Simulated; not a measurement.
**C2H6OSn: molecular dynamics**

Aim: follow the molecule's vibrations and see whether its bonds hold. The start is relaxed first. Runs: 150 steps of 0.5 fs under a Langevin thermostat at 200 K; 150 steps of 0.5 fs under a Nosé-Hoover thermostat at 400 K. SMILES of the start: C[C](=O)[SnH3].

Program: an electronic-structure code. Level of theory: RHF/def2-SVP. These are calculated values, not measurements.

## (1) The structure to begin with

Bond lengths: C1–C2 1.446 Å, C2–O3 1.235 Å, C2–Sn4 2.148 Å, C1–H5 1.093 Å, C1–H6 1.114 Å, C1–H7 1.143 Å, Sn4–H8 1.743 Å, Sn4–H9 1.827 Å, Sn4–H10 1.683 Å. Angles (14 of 15 angles, heavy atoms first): C1–C2–O3 120.1°, C1–C2–Sn4 118.9°, O3–C2–Sn4 121.0°, C2–C1–H5 114.2°, C2–C1–H6 114.2°, C2–C1–H7 109.9°, C2–Sn4–H8 108.3°, C2–Sn4–H9 107.3°, C2–Sn4–H10 111.9°, H5–C1–H6 108.1°, H5–C1–H7 104.9°, H6–C1–H7 104.9°, H8–Sn4–H9 108.5°, H8–Sn4–H10 111.4°.

Structure file:

```xyz
10

C    -0.4170    1.1266   -0.9195
C    -0.3049   -0.2942   -0.6764
O    -0.6864   -1.1000   -1.5311
Sn    0.6175   -0.9664    1.1429
H    -0.0924    1.7505   -0.0828
H     0.1112    1.4757   -1.8362
H    -1.5122    1.4069   -1.0867
H     0.6379   -2.7097    1.1342
H    -0.4368   -0.4059    2.5260
H     2.1663   -0.3346    1.3327
```

## (2) Preparing the start

Input file input.yaml:

```yaml
crystal:
  periodic: [false, false, false]
  atoms:
    - { symbol: C, position_ang: [-0.417, 1.1266, -0.9195] }
    - { symbol: C, position_ang: [-0.3049, -0.2942, -0.6764] }
    - { symbol: O, position_ang: [-0.6864, -1.1, -1.5311] }
    - { symbol: Sn, position_ang: [0.6175, -0.9664, 1.1429] }
    - { symbol: H, position_ang: [-0.0924, 1.7505, -0.0828] }
    - { symbol: H, position_ang: [0.1112, 1.4757, -1.8362] }
    - { symbol: H, position_ang: [-1.5122, 1.4069, -1.0867] }
    - { symbol: H, position_ang: [0.6379, -2.7097, 1.1342] }
    - { symbol: H, position_ang: [-0.4368, -0.4059, 2.526] }
    - { symbol: H, position_ang: [2.1663, -0.3346, 1.3327] }
basis:
  gaussian: { orbitals: def2-SVP }
hamiltonian:
  xc: hf
relax:
  f_tol: 0.02
  max_steps: 40
scf:
  lower_state_search: "off"
```

Launch:

```bash
dft run input.yaml --threads 1 --pin off --max-ram 2048MiB --backend cpu --events-out ev --progress --plain --runs-dir out
```

Log, cut to the lines that bear on the results:

```text
Warning: RAYON_NUM_THREADS=1 ignored (pool sized by the plan → 1); use --threads N
[...]
Functional definition: HF
[...]
1168 factors; integrals over basis functions are off by at most 3.8e-4 eV
[...]
mean field -9993.50617512 eV, -367.2545780940 hartree, gradient 1.6e-6 eV, S^2 0.000000; 0 other end points of the search recorded, 0 dependent functions left out
[...]
reference -9993.50617512 eV, -367.2545780940 hartree; 24, 24 occupied and 74, 74 virtual orbitals, 1168 factors
relax step   1: F+E_penalty+E_count = -9993.50617512 eV  Δ(F+E_penalty+E_count) = +0.000e0 eV  max|allowed force component| = 3.874e0 eV/Å  Δτ_max = 0.0000 Å  (31 SCF iters, accepted)
[...]
relax step   3: F+E_penalty+E_count = -9993.84177056 eV  Δ(F+E_penalty+E_count) = -2.311e-1 eV  max|allowed force component| = 1.489e0 eV/Å  Δτ_max = 0.1245 Å  (27 SCF iters, accepted)
[...]
relax step   5: F+E_penalty+E_count = -9993.90653909 eV  Δ(F+E_penalty+E_count) = -7.039e-3 eV  max|allowed force component| = 2.834e-1 eV/Å  Δτ_max = 0.1110 Å  (27 SCF iters, accepted)
[...]
relax step   7: F+E_penalty+E_count = -9993.93643350 eV  Δ(F+E_penalty+E_count) = -1.974e-2 eV  max|allowed force component| = 5.718e-2 eV/Å  Δτ_max = 0.1730 Å  (26 SCF iters, accepted)
[...]
relax step   9: F+E_penalty+E_count = -9993.94444823 eV  Δ(F+E_penalty+E_count) = -8.015e-3 eV  max|allowed force component| = 5.829e-2 eV/Å  Δτ_max = 0.0975 Å  (27 SCF iters, accepted)
[...]
relax step  10: F+E_penalty+E_count = -9993.94001754 eV  Δ(F+E_penalty+E_count) = +4.431e-3 eV  max|allowed force component| = 3.514e-1 eV/Å  Δτ_max = 0.0978 Å  (28 SCF iters, rejected (line search))
[...]
relax step  11: F+E_penalty+E_count = -9993.94782438 eV  Δ(F+E_penalty+E_count) = -3.376e-3 eV  max|allowed force component| = 4.869e-2 eV/Å  Δτ_max = 0.0489 Å  (27 SCF iters, accepted)
```

## (3) More of the same log: start relaxed

The log, continued, cut to the lines that bear on the results:

```text
[...]
1168 factors; integrals over basis functions are off by at most 3.5e-4 eV
mean field -9993.95046435 eV, -367.2709054220 hartree, gradient 1.4e-6 eV, S^2 0.000000; 0 other end points of the search recorded, 0 dependent functions left out
[...]
reference -9993.95046435 eV, -367.2709054220 hartree; 24, 24 occupied and 74, 74 virtual orbitals, 1168 factors
relax step  12: F+E_penalty+E_count = -9993.95046435 eV  Δ(F+E_penalty+E_count) = -2.640e-3 eV  max|allowed force component| = 4.298e-2 eV/Å  Δτ_max = 0.0488 Å  (27 SCF iters, accepted)
[...]
relax step  18: F+E_penalty+E_count = -9993.95465134 eV  Δ(F+E_penalty+E_count) = +8.568e-5 eV  max|allowed force component| = 7.205e-2 eV/Å  Δτ_max = 0.0300 Å  (26 SCF iters, rejected (line search))
[...]
Atom 1 at    -0.518274    -0.266162    -0.580022 Å, force    -0.004668    -0.018354    -0.016245 eV/Å
Atom 2 at    -1.204000    -1.043890    -1.157438 Å, force     0.008965     0.015458     0.013558 eV/Å
Atom 3 at     0.662931    -1.007955     1.155843 Å, force    -0.007317     0.002431    -0.001994 eV/Å
Atom 4 at    -0.746421     1.821013    -0.143762 Å, force     0.002354     0.000166    -0.003162 eV/Å
Atom 5 at     0.583525     1.452441    -1.237648 Å, force    -0.003985    -0.001186    -0.000407 eV/Å
Atom 6 at    -1.098416     1.371444    -1.836377 Å, force     0.002495     0.000719     0.001286 eV/Å
Atom 7 at     0.784546    -2.701472     1.022543 Å, force     0.002190     0.002302     0.000908 eV/Å
Atom 8 at    -0.153217    -0.576055     2.596261 Å, force     0.003516    -0.002856     0.000463 eV/Å
Atom 9 at     2.218015    -0.289252     1.166467 Å, force    -0.000936    -0.000812     0.002665 eV/Å
Dipole moment:     0.283337     0.397809     0.202072 e Å
Checks for a lower state left out: stability, starts, cluster_reference, orbital_swaps, neighbouring_geometries, increment
```

Run time: 51 s. Hardware: 1 thread of Arm Neoverse V1, shared host; peak memory 0.19 GiB.

Step by step:

| step | energy from step 1 (eV) | largest force component (eV/Å) |
| --- | --- | --- |
| 1 | 0.0000 | 3.8740 |
| 2 | -0.1045 | 2.2187 |
| 3 | -0.3356 | 1.4892 |
| 4 | -0.3933 | 0.6468 |
| 5 | -0.4004 | 0.2834 |
| 6 | -0.4105 | 0.2841 |
| 7 | -0.4303 | 0.0572 |
| 8x | -0.3808 | 1.2259 |
| 9 | -0.4383 | 0.0583 |
| 10x | -0.4338 | 0.3514 |
| 11 | -0.4416 | 0.0487 |
| 12 | -0.4443 | 0.0430 |
| 13 | -0.4459 | 0.1637 |
| 14 | -0.4480 | 0.0555 |
| 15 | -0.4484 | 0.0335 |
| 16x | -0.4483 | 0.0561 |
| 17 | -0.4486 | 0.0206 |
| 18x | -0.4485 | 0.0720 |
| 19 | -0.4486 | 0.0184 |

Step 1 is the start. 4 steps were tried and not accepted (marked x).

After: Bond lengths: C1–C2 1.511 Å, C2–O3 1.187 Å, C2–Sn4 2.227 Å, C1–H5 1.093 Å, C1–H6 1.092 Å, C1–H7 1.090 Å, Sn4–H8 1.703 Å, Sn4–H9 1.711 Å, Sn4–H10 1.713 Å. Angles (14 of 15 angles, heavy atoms first): C1–C2–O3 121.9°, C1–C2–Sn4 120.2°, O3–C2–Sn4 117.9°, C2–C1–H5 109.8°, C2–C1–H6 109.9°, C2–C1–H7 109.9°, C2–Sn4–H8 107.9°, C2–Sn4–H9 108.6°, C2–Sn4–H10 110.3°, H5–C1–H6 107.4°, H5–C1–H7 109.8°, H6–C1–H7 109.9°, H8–Sn4–H9 110.5°, H8–Sn4–H10 110.7°.

## (4) Run 1

150 steps of 0.5 fs under a Langevin thermostat at 200 K, from the relaxed start.

Input file input.yaml:

```yaml
crystal:
  periodic: [false, false, false]
  atoms:
    - { symbol: C, position_ang: [-0.445489, 1.188787, -0.982768] }
    - { symbol: C, position_ang: [-0.518274, -0.266162, -0.580022] }
    - { symbol: O, position_ang: [-1.204, -1.04389, -1.157438] }
    - { symbol: Sn, position_ang: [0.662931, -1.007955, 1.155843] }
    - { symbol: H, position_ang: [-0.746421, 1.821013, -0.143762] }
    - { symbol: H, position_ang: [0.583525, 1.452441, -1.237648] }
    - { symbol: H, position_ang: [-1.098416, 1.371444, -1.836377] }
    - { symbol: H, position_ang: [0.784546, -2.701472, 1.022543] }
    - { symbol: H, position_ang: [-0.153217, -0.576055, 2.596261] }
    - { symbol: H, position_ang: [2.218015, -0.289252, 1.166467] }
basis:
  gaussian: { orbitals: def2-SVP }
hamiltonian:
  xc: hf
md:
  timestep: 0.5
  n_steps: 150
  ensemble: nvt_langevin
  temperature: 200.0
  initial_velocities: maxwell_boltzmann
  seed: 849490
  friction: 0.001
scf:
  lower_state_search: "off"
```

Launch:

```bash
dft run input.yaml --threads 1 --pin off --max-ram 2048MiB --backend cpu --events-out ev --progress --plain --runs-dir out
```

Log, cut to the lines that bear on the results:

```text
Warning: RAYON_NUM_THREADS=1 ignored (pool sized by the plan → 1); use --threads N
[...]
[... 1 set-up line as earlier in the session ...]
[...]
1167 factors; integrals over basis functions are off by at most 3.6e-4 eV
[...]
mean field -9993.95481726 eV, -367.2710653886 hartree, gradient 1.8e-6 eV, S^2 0.000000; 0 other end points of the search recorded, 0 dependent functions left out
[...]
reference -9993.95481726 eV, -367.2710653886 hartree; 24, 24 occupied and 74, 74 virtual orbitals, 1167 factors
md step     0: t =     0.00 fs  T =   180.0 K  F+E_penalty+E_count = -9993.95481726 eV  E_kin = 0.232668 eV  (25 SCF iters)
[...]
md step    18: t =     9.00 fs  T =   120.0 K  F+E_penalty+E_count = -9993.85924648 eV  E_kin = 0.155146 eV  (28 SCF iters)
[...]
md step    36: t =    18.00 fs  T =    93.6 K  F+E_penalty+E_count = -9993.81642797 eV  E_kin = 0.120976 eV  (29 SCF iters)
[...]
md step    54: t =    27.00 fs  T =   118.7 K  F+E_penalty+E_count = -9993.83940128 eV  E_kin = 0.153405 eV  (22 SCF iters)
[...]
md step    72: t =    36.00 fs  T =    88.9 K  F+E_penalty+E_count = -9993.80488055 eV  E_kin = 0.114932 eV  (21 SCF iters)
md step    73: t =    36.50 fs  T =    78.6 K  F+E_penalty+E_count = -9993.78847940 eV  E_kin = 0.101617 eV  (20 SCF iters)
```

## (5) More of the same log: dynamics from the start

Output, continued, cut to the lines that bear on the results:

```text
md step    74: t =    37.00 fs  T =    68.7 K  F+E_penalty+E_count = -9993.77269009 eV  E_kin = 0.088761 eV  (21 SCF iters)
[...]
md step    93: t =    46.50 fs  T =    95.1 K  F+E_penalty+E_count = -9993.80317201 eV  E_kin = 0.122969 eV  (20 SCF iters)
[...]
md step   112: t =    56.00 fs  T =    92.2 K  F+E_penalty+E_count = -9993.80947380 eV  E_kin = 0.119189 eV  (22 SCF iters)
[...]
md step   131: t =    65.50 fs  T =   158.3 K  F+E_penalty+E_count = -9993.88294184 eV  E_kin = 0.204646 eV  (28 SCF iters)
[...]
md step   149: t =    74.50 fs  T =   125.5 K  F+E_penalty+E_count = -9993.83873743 eV  E_kin = 0.162243 eV  (27 SCF iters)
[...]
md step   150: t =    75.00 fs  T =   126.6 K  F+E_penalty+E_count = -9993.84338613 eV  E_kin = 0.163593 eV  (27 SCF iters)
Total energy: -9993.84338613 eV, -367.2669703698 hartree
[...]
Atom 1 at    -0.418932    -0.186700    -0.626926 Å, force    -0.826077    -0.685020     0.058653 eV/Å
Atom 2 at    -1.100376    -0.932105    -1.269628 Å, force     0.594253     0.623497     0.273885 eV/Å
Atom 3 at     0.623491    -1.054094     1.189654 Å, force     0.023598     0.843038    -1.089458 eV/Å
Atom 4 at    -0.510534     1.861889    -0.008953 Å, force    -0.000004     0.258235     0.324137 eV/Å
Atom 5 at     0.635916     1.562923    -1.327058 Å, force    -0.551049    -0.094667     0.214811 eV/Å
Atom 6 at    -1.146998     1.578403    -1.650771 Å, force     0.346309    -0.169014     0.204649 eV/Å
Atom 7 at     0.708442    -2.724682     0.996661 Å, force    -0.081654    -0.238054     0.152948 eV/Å
Atom 8 at    -0.243106    -0.449534     2.516135 Å, force    -0.005870    -0.148631     0.255170 eV/Å
Atom 9 at     2.178818    -0.346845     1.093911 Å, force     0.127855    -0.082670     0.286410 eV/Å
Dipole moment:     0.288091     0.289933     0.368308 e Å
Checks for a lower state left out: stability, starts, cluster_reference, orbital_swaps, neighbouring_geometries, increment
```

It took 5.9 min on 1 thread of Arm Neoverse V1, shared host; peak memory 0.19 GiB.

## (6) Frames and traces

One step in 8; energies are changes from step 0:

| time (fs) | T (K) | potential energy change (meV/atom) |
| --- | --- | --- |
| 0.0 | 180 | 0.0 |
| 4.0 | 103 | 11.0 |
| 8.0 | 111 | 10.7 |
| 12.0 | 61 | 17.4 |
| 16.0 | 106 | 12.3 |
| 20.0 | 106 | 12.2 |
| 24.0 | 131 | 9.6 |
| 28.0 | 97 | 14.5 |
| 32.0 | 122 | 10.5 |
| 36.0 | 89 | 15.0 |
| 40.0 | 114 | 12.4 |
| 44.0 | 117 | 12.1 |
| 48.0 | 87 | 16.3 |
| 52.0 | 105 | 12.9 |
| 56.0 | 92 | 14.5 |
| 60.0 | 117 | 12.3 |
| 64.0 | 128 | 11.0 |
| 68.0 | 124 | 11.6 |
| 72.0 | 98 | 15.0 |
| 75.0 | 127 | 11.1 |

time (fs), T (K) and a bar:
```
      0.0        180 ##############################
      3.5        104 ############
      6.5        104 ############
     10.0        116 ###############
     13.0         51 
     16.5        106 #############
     19.5        104 ############
     23.0        114 ###############
     26.0        144 ######################
     29.5         99 ###########
     32.5        124 #################
     36.0         89 #########
     39.0         77 ######
     42.5        140 #####################
     45.5        105 #############
     49.0         96 ###########
     52.0        105 #############
     55.5         90 #########
     58.5         99 ###########
     62.0        122 #################
     65.0        150 #######################
     68.5        112 ##############
     71.5        100 ###########
     75.0        127 ##################
```

## (7) Positions and forces

Positions (Å) and forces (eV/Å):

```xyz
10
time_fs=9.5 T=121 dE=0.0952
C    -0.441    1.228   -0.989   -0.059   -0.352    0.777
C    -0.490   -0.241   -0.594    0.339    0.418    0.857
O    -1.157   -1.049   -1.131   -0.620   -0.303   -0.815
Sn    0.652   -1.014    1.153    0.416    0.320    0.456
H    -0.671    1.852   -0.108   -0.076   -0.250   -0.368
H     0.573    1.478   -1.272    0.292    0.088   -0.255
H    -1.135    1.419   -1.799   -0.118    0.097   -0.173
H     0.834   -2.694    1.192   -0.086   -0.234   -0.321
H    -0.038   -0.618    2.667   -0.256    0.160   -0.063
H     2.201   -0.293    1.188    0.168    0.056   -0.094
10
time_fs=19.0 T=98 dE=0.1331
C    -0.424    1.251   -0.991   -0.597    0.016    1.072
C    -0.464   -0.211   -0.578   -0.962   -1.281   -0.517
O    -1.126   -1.049   -1.135    0.656    1.418    0.282
Sn    0.643   -1.019    1.154    0.857   -0.043    0.482
H    -0.670    1.887   -0.107    0.480   -0.422   -0.563
H     0.547    1.511   -1.382    0.537    0.127    0.100
H    -1.155    1.476   -1.747   -0.434   -0.201   -0.464
H     0.815   -2.752    1.121   -0.200    0.578   -0.176
H    -0.077   -0.568    2.656   -0.044   -0.021   -0.245
H     2.235   -0.307    1.131   -0.292   -0.171    0.028
10
time_fs=28.0 T=97 dE=0.1450
C    -0.424    1.258   -0.994    0.241   -0.433    2.008
C    -0.465   -0.219   -0.565    0.933    1.417    0.508
O    -1.096   -1.017   -1.151   -1.038   -0.814   -1.024
Sn    0.637   -1.025    1.157   -0.046    0.731   -0.084
H    -0.537    1.917   -0.091   -0.320   -0.570   -0.895
H     0.550    1.516   -1.375    0.473   -0.107   -0.430
H    -1.184    1.392   -1.730   -0.614    0.476   -0.553
H     0.676   -2.664    0.907   -0.032   -0.724    0.083
H    -0.187   -0.505    2.549    0.012   -0.104    0.224
H     2.202   -0.389    1.113    0.389    0.128    0.162
10
time_fs=37.5 T=61 dE=0.1929
C    -0.416    1.235   -0.972   -0.273    1.188    0.962
C    -0.448   -0.195   -0.552   -1.260   -1.460   -1.309
O    -1.091   -0.995   -1.192    0.892    1.051    1.016
Sn    0.635   -1.029    1.161    0.146   -0.469   -0.236
H    -0.601    1.954   -0.135    0.691   -0.694   -0.469
H     0.534    1.412   -1.458    0.470    0.347    0.141
H    -1.181    1.455   -1.685   -0.639   -0.225   -0.708
H     0.512   -2.733    0.794    0.196    0.589    0.414
H    -0.275   -0.529    2.523    0.200   -0.143    0.099
H     2.278   -0.458    1.221   -0.422   -0.183    0.090
10
time_fs=47.0 T=91 dE=0.1590
C    -0.421    1.249   -0.971    0.976    0.332    1.163
C    -0.465   -0.204   -0.583    1.476    1.723    1.183
O    -1.079   -0.962   -1.213   -1.446   -1.944   -1.274
Sn    0.635   -1.033    1.167   -0.610    0.036    0.331
H    -0.449    1.912   -0.077   -0.517   -0.366   -0.673
H     0.569    1.443   -1.389    0.021   -0.050   -0.302
H    -1.184    1.411   -1.711   -0.395    0.501   -0.194
H     0.472   -2.682    0.939    0.118   -0.567   -0.085
H    -0.242   -0.648    2.591    0.021    0.132   -0.024
H     2.241   -0.589    1.421    0.357    0.206   -0.124
10
time_fs=56.0 T=92 dE=0.1453
C    -0.397    1.276   -0.964    0.068    0.503    0.083
C    -0.451   -0.183   -0.598   -0.987   -1.423   -1.124
O    -1.096   -0.972   -1.245    1.111    1.307    1.205
Sn    0.632   -1.038    1.173    0.085   -0.707    0.422
H    -0.538    1.907   -0.077    0.389   -0.128   -0.081
H     0.580    1.488   -1.434   -0.335    0.026    0.349
H    -1.189    1.554   -1.661    0.033   -0.338   -0.170
H     0.532   -2.767    1.059    0.069    0.427   -0.197
H    -0.189   -0.673    2.634   -0.128    0.227   -0.110
H     2.284   -0.613    1.490   -0.304    0.107   -0.379
10
time_fs=65.5 T=158 dE=0.0719
C    -0.380    1.313   -0.946    0.378   -0.658   -0.490
C    -0.449   -0.196   -0.635    1.056    1.075    1.222
O    -1.091   -0.959   -1.252   -0.678   -0.469   -0.847
Sn    0.628   -1.047    1.181   -0.106    0.244   -0.260
H    -0.478    1.888   -0.027   -0.224    0.057    0.037
H     0.611    1.584   -1.373   -0.575   -0.366    0.202
H    -1.167    1.550   -1.674    0.198    0.105    0.258
H     0.657   -2.743    1.041   -0.105   -0.033   -0.013
H    -0.220   -0.543    2.589    0.030   -0.059   -0.088
H     2.244   -0.501    1.302    0.027    0.103   -0.022
10
time_fs=75.0 T=127 dE=0.1114
C    -0.366    1.305   -0.924    0.373   -0.307   -0.681
C    -0.419   -0.187   -0.627   -0.826   -0.685    0.059
O    -1.100   -0.932   -1.270    0.594    0.624    0.274
Sn    0.624   -1.054    1.190    0.024    0.843   -1.089
H    -0.510    1.862   -0.009    0.000    0.258    0.324
H     0.636    1.563   -1.327   -0.551   -0.095    0.215
H    -1.147    1.578   -1.651    0.346   -0.169    0.205
H     0.708   -2.725    0.997   -0.082   -0.238    0.153
H    -0.243   -0.450    2.516   -0.006   -0.149    0.255
H     2.179   -0.347    1.094    0.128   -0.083    0.286
```

Reading of run 1. Against a set 200 K the second half averages 110 K with a spread of 23 K; 13 meV/atom has gone into potential energy, and a thermostat that acts over some 1000 fs has not made it up in 75 fs. No bond forms or breaks.

## (8) Run 2

150 steps of 0.5 fs under a Nosé-Hoover thermostat at 400 K, starting from the last frame of an earlier run, with new velocities.

Input file input.yaml:

```yaml
crystal:
  periodic: [false, false, false]
  atoms:
    - { symbol: C, position_ang: [-0.365555, 1.304848, -0.923795] }
    - { symbol: C, position_ang: [-0.418932, -0.1867, -0.626926] }
    - { symbol: O, position_ang: [-1.100376, -0.932105, -1.269628] }
    - { symbol: Sn, position_ang: [0.623491, -1.054094, 1.189654] }
    - { symbol: H, position_ang: [-0.510534, 1.861889, -0.008953] }
    - { symbol: H, position_ang: [0.635916, 1.562923, -1.327058] }
    - { symbol: H, position_ang: [-1.146998, 1.578403, -1.650771] }
    - { symbol: H, position_ang: [0.708442, -2.724682, 0.996661] }
    - { symbol: H, position_ang: [-0.243106, -0.449534, 2.516135] }
    - { symbol: H, position_ang: [2.178818, -0.346845, 1.093911] }
basis:
  gaussian: { orbitals: def2-SVP }
hamiltonian:
  xc: hf
md:
  timestep: 0.5
  n_steps: 150
  ensemble: nvt_nose_hoover
  temperature: 400.0
  initial_velocities: maxwell_boltzmann
  seed: 976648
scf:
  lower_state_search: "off"
```

Launch:

```bash
dft run input.yaml --threads 1 --pin off --max-ram 2048MiB --backend cpu --events-out ev --progress --plain --runs-dir out
```

Log, cut to the lines that bear on the results:

```text
Warning: RAYON_NUM_THREADS=1 ignored (pool sized by the plan → 1); use --threads N
[...]
[... 1 set-up line as earlier in the session ...]
[...]
1168 factors; integrals over basis functions are off by at most 4.0e-4 eV
[...]
mean field -9993.84338656 eV, -367.2669703857 hartree, gradient 1.9e-6 eV, S^2 0.000000; 0 other end points of the search recorded, 0 dependent functions left out
[...]
reference -9993.84338656 eV, -367.2669703857 hartree; 24, 24 occupied and 74, 74 virtual orbitals, 1168 factors
md step     0: t =     0.00 fs  T =   400.0 K  F+E_penalty+E_count = -9993.84338656 eV  E_kin = 0.413632 eV  conserved = -9993.42975456 eV  (27 SCF iters)
[...]
md step    18: t =     9.00 fs  T =   207.1 K  F+E_penalty+E_count = -9993.64185674 eV  E_kin = 0.214170 eV  conserved = -9993.42810974 eV  (29 SCF iters)
[...]
md step    36: t =    18.00 fs  T =   267.7 K  F+E_penalty+E_count = -9993.70216814 eV  E_kin = 0.276873 eV  conserved = -9993.42785102 eV  (28 SCF iters)
[...]
md step    54: t =    27.00 fs  T =   224.0 K  F+E_penalty+E_count = -9993.65399440 eV  E_kin = 0.231660 eV  conserved = -9993.42870990 eV  (28 SCF iters)
[...]
md step    72: t =    36.00 fs  T =   272.4 K  F+E_penalty+E_count = -9993.69987485 eV  E_kin = 0.281719 eV  conserved = -9993.42935726 eV  (28 SCF iters)
md step    73: t =    36.50 fs  T =   268.1 K  F+E_penalty+E_count = -9993.69490456 eV  E_kin = 0.277240 eV  conserved = -9993.42922621 eV  (28 SCF iters)
md step    74: t =    37.00 fs  T =   254.7 K  F+E_penalty+E_count = -9993.68023600 eV  E_kin = 0.263337 eV  conserved = -9993.42881321 eV  (28 SCF iters)
```

(Continued in part 2 of 2.)
